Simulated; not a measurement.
# Al48CN47 defect cell: relaxing the atoms and single point, part 2 of 3

The task, for Al48CN47 defect cell: 3 runs in a chain (relaxing the atoms and single point).

DFT PBE, scalar-relativistic, plane waves, PAW, and further levels as typed in the inputs. The steps go on from the part before.

**3. Charge -1, relaxed**

It takes the final geometry of step 2.

input.yaml

```yaml
crystal:
  lattice:
    - [9.339, 0.0, 0.0]
    - [0.0, 10.78374833, 0.0]
    - [0.0, 0.0, 9.962]
  atoms:
    - { symbol: C, position: [0.0, -0.0002002259, 0.1936539403] }
    - { symbol: Al, position: [0.0, 0.1670365556, 0.2503789979] }
    - { symbol: Al, position: [0.1668396428, 0.9164983761, 0.2504336997] }
    - { symbol: Al, position: [0.8331603572, 0.9164983761, 0.2504336997] }
    - { symbol: Al, position: [0.0, 0.0001078147, 0.0017733891] }
    - { symbol: "N", position: [0.0, 0.1705390722, 0.4438101082] }
    - { symbol: "N", position: [0.0, 0.1682967587, 0.9369262279] }
    - { symbol: "N", position: [0.1697743799, 0.9152572535, 0.4438104992] }
    - { symbol: "N", position: [0.1677169017, 0.916413133, 0.9369237963] }
    - { symbol: "N", position: [0.8302256201, 0.9152572535, 0.4438104992] }
    - { symbol: "N", position: [0.8322830983, 0.916413133, 0.9369237963] }
    - { symbol: Al, position: [0.0, 0.0001315083, 0.492453525] }
    - { symbol: "N", position: [0.3358706775, -0.0011439793, 0.1910235987] }
    - { symbol: "N", position: [0.6641293225, -0.0011439793, 0.1910235987] }
    - { symbol: "N", position: [0.1677842215, 0.2529314836, 0.1911823491] }
    - { symbol: "N", position: [0.1691675863, 0.7473553555, 0.191144119] }
    - { symbol: "N", position: [0.8322157785, 0.2529314836, 0.1911823491] }
    - { symbol: "N", position: [0.8308324137, 0.7473553555, 0.191144119] }
    - { symbol: Al, position: [0.0, 0.6684685704, 0.2492236815] }
    - { symbol: Al, position: [0.3319749674, 0.1656892622, 0.2490067073] }
    - { symbol: Al, position: [0.6680250326, 0.1656892622, 0.2490067073] }
    - { symbol: Al, position: [0.3322197927, -0.0006960419, 0.0002619056] }
    - { symbol: Al, position: [0.6677802073, -0.0006960419, 0.0002619056] }
    - { symbol: Al, position: [0.1654481762, 0.2496004197, 0.0003495544] }
    - { symbol: Al, position: [0.1667757911, 0.7513605045, 0.0002827022] }
    - { symbol: Al, position: [0.8345518238, 0.2496004197, 0.0003495544] }
    - { symbol: Al, position: [0.8332242089, 0.7513605045, 0.0002827022] }
    - { symbol: "N", position: [0.0, 0.6672020803, 0.4409183657] }
    - { symbol: "N", position: [0.0, 0.6672896544, 0.9415063881] }
    - { symbol: "N", position: [0.3332083888, 0.1669389709, 0.4408016352] }
    - { symbol: "N", position: [0.3331853124, 0.1669683056, 0.941611431] }
    - { symbol: "N", position: [0.6667916112, 0.1669389709, 0.4408016352] }
    - { symbol: "N", position: [0.6668146876, 0.1669683056, 0.941611431] }
    - { symbol: Al, position: [0.3337654547, -7.71401e-05, 0.5001334955] }
    - { symbol: Al, position: [0.6662345453, -7.71401e-05, 0.5001334955] }
    - { symbol: Al, position: [0.1669838454, 0.2507921906, 0.4999752239] }
    - { symbol: Al, position: [0.167178072, 0.7495832004, 0.5000622731] }
    - { symbol: Al, position: [0.8330161546, 0.2507921906, 0.4999752239] }
    - { symbol: Al, position: [0.832821928, 0.7495832004, 0.5000622731] }
    - { symbol: Al, position: [0.0, 0.1661929538, 0.7471818317] }
    - { symbol: Al, position: [0.1661747287, 0.9168267264, 0.7472420865] }
    - { symbol: Al, position: [0.8338252713, 0.9168267264, 0.7472420865] }
    - { symbol: Al, position: [0.3341242437, 0.665953154, 0.250189281] }
    - { symbol: Al, position: [0.6658757563, 0.665953154, 0.250189281] }
    - { symbol: Al, position: [0.166966594, 0.4177990152, 0.2500168483] }
    - { symbol: Al, position: [0.5, 0.9163869081, 0.2499895639] }
    - { symbol: Al, position: [0.833033406, 0.4177990152, 0.2500168483] }
    - { symbol: "N", position: [0.0, -0.00028769, 0.6867536825] }
    - { symbol: "N", position: [0.3341142175, 0.6662783586, 0.4415939932] }
    - { symbol: "N", position: [0.3335692188, 0.6667340538, 0.9412391094] }
    - { symbol: "N", position: [0.6658857825, 0.6662783586, 0.4415939932] }
    - { symbol: "N", position: [0.6664307812, 0.6667340538, 0.9412391094] }
    - { symbol: "N", position: [0.1670545339, 0.4180483798, 0.4414773824] }
    - { symbol: "N", position: [0.1666689514, 0.4174172562, 0.9412940228] }
    - { symbol: "N", position: [0.5, 0.9166464028, 0.4414650919] }
    - { symbol: "N", position: [0.5, 0.9168710177, 0.9410803079] }
    - { symbol: "N", position: [0.8329454661, 0.4180483798, 0.4414773824] }
    - { symbol: "N", position: [0.8333310486, 0.4174172562, 0.9412940228] }
    - { symbol: "N", position: [0.0, 0.500698881, 0.1915589413] }
    - { symbol: "N", position: [0.5, 0.2490004868, 0.1916332708] }
    - { symbol: "N", position: [0.5, 0.7492144198, 0.1913488764] }
    - { symbol: Al, position: [0.0, 0.6666290891, 0.7505201467] }
    - { symbol: Al, position: [0.3332761461, 0.1665191199, 0.7505457742] }
    - { symbol: Al, position: [0.6667238539, 0.1665191199, 0.7505457742] }
    - { symbol: Al, position: [0.0, 0.5005709125, 0.0005190876] }
    - { symbol: Al, position: [0.5, 0.2494103034, 0.0008401846] }
    - { symbol: Al, position: [0.5, 0.7502290292, 0.0002301043] }
    - { symbol: "N", position: [0.3341488826, 0.0002428622, 0.6909891609] }
    - { symbol: "N", position: [0.6658511174, 0.0002428622, 0.6909891609] }
    - { symbol: "N", position: [0.1677577724, 0.2502958435, 0.6909053353] }
    - { symbol: "N", position: [0.1667112296, 0.7485241477, 0.6909350394] }
    - { symbol: "N", position: [0.8322422276, 0.2502958435, 0.6909053353] }
    - { symbol: "N", position: [0.8332887704, 0.7485241477, 0.6909350394] }
    - { symbol: Al, position: [0.0, 0.5005523276, 0.4998710731] }
    - { symbol: Al, position: [0.5, 0.2493328159, 0.499650421] }
    - { symbol: Al, position: [0.5, 0.7502432047, 0.5002722309] }
    - { symbol: "N", position: [0.3344842346, 0.4994531961, 0.1913973351] }
    - { symbol: "N", position: [0.6655157654, 0.4994531961, 0.1913973351] }
    - { symbol: Al, position: [0.3333082677, 0.6666952959, 0.7504762084] }
    - { symbol: Al, position: [0.6666917323, 0.6666952959, 0.7504762084] }
    - { symbol: Al, position: [0.1666849955, 0.4165283661, 0.7504176864] }
    - { symbol: Al, position: [0.5, 0.9169379531, 0.7504974374] }
    - { symbol: Al, position: [0.8333150045, 0.4165283661, 0.7504176864] }
    - { symbol: Al, position: [0.5, 0.4154461475, 0.2501467566] }
    - { symbol: Al, position: [0.3333691614, 0.5000309256, 0.000425281] }
    - { symbol: Al, position: [0.6666308386, 0.5000309256, 0.000425281] }
    - { symbol: "N", position: [0.5, 0.4164472475, 0.4415921098] }
    - { symbol: "N", position: [0.5, 0.416573933, 0.9414462638] }
    - { symbol: Al, position: [0.3337323282, 0.4999799378, 0.5004439263] }
    - { symbol: Al, position: [0.6662676718, 0.4999799378, 0.5004439263] }
    - { symbol: "N", position: [0.0, 0.4995750031, 0.6912724594] }
    - { symbol: "N", position: [0.5, 0.2496242, 0.6912202705] }
    - { symbol: "N", position: [0.5, 0.7497588207, 0.6914381416] }
    - { symbol: Al, position: [0.5, 0.4162472035, 0.7504339702] }
    - { symbol: "N", position: [0.3336433186, 0.4996154673, 0.6916051153] }
    - { symbol: "N", position: [0.6663566814, 0.4996154673, 0.6916051153] }
total_charge: -1
scf:
  occupations: { method: fixed }
output:
  forces: true
  stress: false
  eigenvalues: true
  efg: { quadrupole_moments_barn: { Al: 0.1466 } }
  charged_corrections: { epsilon: [8.2, 8.2, 9.7] }
kpoints:
  mp_grid: { grid: [1, 1, 1] }
hamiltonian:
  xc: hse06
relax:
  f_tol: 0.02
  max_steps: 60
```

The run is started by

```
$ dft run input.yaml --threads 8 --pin off --max-ram 18432MiB --backend cpu --events-out ev --progress --plain --runs-dir out
```

The log of the run:

```text
Warning: RAYON_NUM_THREADS=8 ignored (pool sized by the plan → 8); use --threads N
exact exchange: scf.exx.singularity resolves to wigner_seitz, which cuts the screened interaction at the faces of the exchange supercell's Wigner-Seitz cell, so that each pair interacts once, at the shortest of its separations (the periodic images that this leaves out come, for a point-like exchange hole, to about 0.008 eV on a filled level). The cut falls within the interaction's reach, and what an exchange supercell this small leaves in the energy, the band gaps and, where it is computed, the pressure is not bounded here. The exchange supercell (the smallest cell that an SCF of this deck is solved on times the 1×1×1 mesh of the exchange sum) has its nearest image at L = 9.34 Å, 1.94 times the interaction's range 1/ω = 4.81 Å. A denser mesh of the exchange sum (kpoints.mp_grid; where a k-mesh is refused, the cell repeated along its short axes), shrinks what is left. The k-mesh (kpoints.mp_grid) can leave an error of its own, as it does under a semilocal functional: two runs of this structure under PBE, one on that k-mesh and one on a denser one or on the cell repeated (per cell), show about how large it is in the energy; in a metal the hybrid's can be larger than they show. Converge the k-mesh under the hybrid itself. See scf.exx.q_mesh
Engine: dft, x86_64-unknown-linux-gnu
Pseudopotentials: kind: paw
Pseudopotential: C, paw, valence charge 4, recommended cutoff 420 eV (normal), C.paw
Pseudopotential: Al, paw, valence charge 3, recommended cutoff 420 eV (normal), Al.paw
Pseudopotential: N, paw, valence charge 5, recommended cutoff 420 eV (normal), N.paw
Functional definition: HSE06
  parameter a = 0.25
  parameter omega = 0.11/bohr
  exchange = pbe_x - a*pbe_x_sr(omega) + a*exact_x_sr(omega)
  correlation = pbe_c
davidson cushion auto → on  (no smearing: the cushion is to keep the highest requested band from converging to the state above it; pin scf.eigensolver.cushion to override)
Crystal: 96 atoms, lattice volume = 1003.267 Å³
Basis set: ecut = 420 eV, 19599 PW (Γ), exchange–correlation on 128×150×144 points (8 copies of the dense FFT grid, shifted against one another)
Bands: 288, of which v1, the nominal top of the filled ones, is band 192 counted from 1 (191 counted from 0)
Symmetry: 2 space group operations
Space group: Pm (ITA 6), of the structure as read, at distance tolerance 1.0e-4 Å
k-points: 1
Non-local potential: C, projectors of the file, l = 0: 2, l = 1: 2, l = 2: 1
Non-local potential: Al, projectors of the file, l = 0: 2, l = 1: 2, l = 2: 1
Non-local potential: N, projectors of the file, l = 0: 2, l = 1: 2, l = 2: 1
PAW form: soft (Blöchl's): semilocal exchange-correlation on the pseudo side does not see the compensation charge
PAW frozen core: C, regenerated for the run's functional, and the local potential with it (the file was generated under x = pbe(κ = 0.804, μ = 0.2195149727645171), c = pbe(β = 0.06672455060314922))
PAW frozen core: Al, regenerated for the run's functional, and the local potential with it (the file was generated under x = pbe(κ = 0.804, μ = 0.2195149727645171), c = pbe(β = 0.06672455060314922))
PAW frozen core: N, regenerated for the run's functional, and the local potential with it (the file was generated under x = pbe(κ = 0.804, μ = 0.2195149727645171), c = pbe(β = 0.06672455060314922))
PAW one-centre angular grid: C, 110 points (default); XC on 64 Gauss nodes
PAW one-centre angular grid: Al, 110 points (default); XC on 64 Gauss nodes
PAW one-centre angular grid: N, 110 points (default); XC on 64 Gauss nodes
Initial density: superposition of atomic densities (neutral atoms scaled as one to the charged cell's electrons: chi_scale 0, normalization atom), corrected by the library's trained network
Initial wavefunctions: pseudopotential atomic-orbital guess
[... 402 lines left out ...]
    - { symbol: Al, position: [0.16619083036356802, 0.9168533539870858, 0.7473548127861808] }
    - { symbol: Al, position: [0.8338091696364319, 0.9168533539870858, 0.7473548127861808] }
    - { symbol: Al, position: [0.3340917418105122, 0.6659978656694249, 0.25017361435003066] }
    - { symbol: Al, position: [0.6659082581894877, 0.6659978656694249, 0.25017361435003066] }
    - { symbol: Al, position: [0.1669762581039554, 0.4177781342594861, 0.25001177602615904] }
    - { symbol: Al, position: [0.5, 0.9164392365153553, 0.24998321815232832] }
    - { symbol: Al, position: [0.8330237418960447, 0.4177781342594861, 0.25001177602615904] }
    - { symbol: N, position: [0.0, -0.0002507963585554158, 0.686967159788978] }
    - { symbol: N, position: [0.3340926264496273, 0.6662575580383303, 0.4415838140815713] }
    - { symbol: N, position: [0.33360794072172506, 0.6666834730503405, 0.9411937184052434] }
    - { symbol: N, position: [0.6659073735503728, 0.6662575580383303, 0.4415838140815713] }
    - { symbol: N, position: [0.666392059278275, 0.6666834730503405, 0.9411937184052434] }
    - { symbol: N, position: [0.16705845252243318, 0.417989265486254, 0.4414780415849368] }
    - { symbol: N, position: [0.16667970822400324, 0.4174231202863236, 0.9412503620226703] }
    - { symbol: N, position: [0.5, 0.9166241160729894, 0.44147470559130325] }
    - { symbol: N, position: [0.5, 0.9167975246390982, 0.9410358429581216] }
    - { symbol: N, position: [0.8329415474775669, 0.417989265486254, 0.4414780415849368] }
    - { symbol: N, position: [0.8333202917759968, 0.4174231202863236, 0.9412503620226703] }
    - { symbol: N, position: [0.0, 0.5006629820131594, 0.19153844993074484] }
    - { symbol: N, position: [0.5, 0.2491139483722687, 0.19158589893910735] }
    - { symbol: N, position: [0.5, 0.7492386735671045, 0.191360146618076] }
    - { symbol: Al, position: [0.0, 0.6666731075346491, 0.7504709730616312] }
    - { symbol: Al, position: [0.3332698879820808, 0.16654303330683778, 0.7504941106584586] }
    - { symbol: Al, position: [0.6667301120179192, 0.16654303330683778, 0.7504941106584586] }
    - { symbol: Al, position: [0.0, 0.5005339275964421, 0.0005087530077991901] }
    - { symbol: Al, position: [0.5, 0.2494017592339194, 0.000804300850573355] }
    - { symbol: Al, position: [0.5, 0.7501877421120188, 0.0002429521025884406] }
    - { symbol: N, position: [0.334142711736175, 0.00025302943063064116, 0.6909948934979914] }
    - { symbol: N, position: [0.6658572882638251, 0.00025302943063064116, 0.6909948934979914] }
    - { symbol: N, position: [0.16773229776331533, 0.25033639770352595, 0.690922286786886] }
    - { symbol: N, position: [0.16673003254234567, 0.7485762818522583, 0.6909432762595122] }
    - { symbol: N, position: [0.8322677022366848, 0.25033639770352595, 0.690922286786886] }
    - { symbol: N, position: [0.8332699674576545, 0.7485762818522583, 0.6909432762595122] }
    - { symbol: Al, position: [0.0, 0.5005035853938232, 0.49984692331057595] }
    - { symbol: Al, position: [0.5, 0.24934501914035043, 0.49964038586991283] }
    - { symbol: Al, position: [0.5, 0.750210630842988, 0.5002287338368778] }
    - { symbol: N, position: [0.3344502524649227, 0.49950422385846116, 0.19138168679371753] }
    - { symbol: N, position: [0.6655497475350772, 0.49950422385846116, 0.19138168679371753] }
    - { symbol: Al, position: [0.333313708657481, 0.666716217927591, 0.7504451001032058] }
    - { symbol: Al, position: [0.6666862913425191, 0.666716217927591, 0.7504451001032058] }
    - { symbol: Al, position: [0.16668487452432024, 0.41656939341559024, 0.7503881374959975] }
    - { symbol: Al, position: [0.5, 0.9169461144811895, 0.750471383532162] }
    - { symbol: Al, position: [0.8333151254756798, 0.41656939341559024, 0.7503881374959975] }
    - { symbol: Al, position: [0.5, 0.4155381636140629, 0.25012196890334715] }
    - { symbol: Al, position: [0.3333739611195963, 0.5000077899429917, 0.00041221072709463514] }
    - { symbol: Al, position: [0.6666260388804038, 0.5000077899429917, 0.00041221072709463514] }
    - { symbol: N, position: [0.5, 0.41645369145249667, 0.4415686875833526] }
    - { symbol: N, position: [0.5, 0.41656072269350936, 0.9414086680830628] }
    - { symbol: Al, position: [0.3337132527666573, 0.49996529424513847, 0.5004106566231431] }
    - { symbol: Al, position: [0.6662867472333427, 0.49996529424513847, 0.5004106566231431] }
    - { symbol: N, position: [0.0, 0.4996166036510561, 0.69124356532225] }
    - { symbol: N, position: [0.5, 0.24966618393980716, 0.6912031416300922] }
    - { symbol: N, position: [0.5, 0.7497745557950178, 0.6913901878637523] }
    - { symbol: Al, position: [0.5, 0.41628360184138785, 0.7504029229195154] }
    - { symbol: N, position: [0.33364600582410553, 0.499645746694821, 0.6915650399964547] }
    - { symbol: N, position: [0.6663539941758946, 0.499645746694821, 0.6915650399964547] }
```

Run time: 99 s. Hardware: 8 threads of Intel Xeon Platinum 8259CL at 2.50GHz (Skylake/Cascade Lake), shared host; peak memory 3 GiB.

The steps of the relaxation:

| step | energy from step 1 (eV/cell) | largest force component (eV/Å) |
| --- | --- | --- |
| 1 | 0.0000 | 0.0471 |
| 2 | -0.0003 | 0.0140 |

Step 1 is the start.

(Continued in part 3 of 3.)
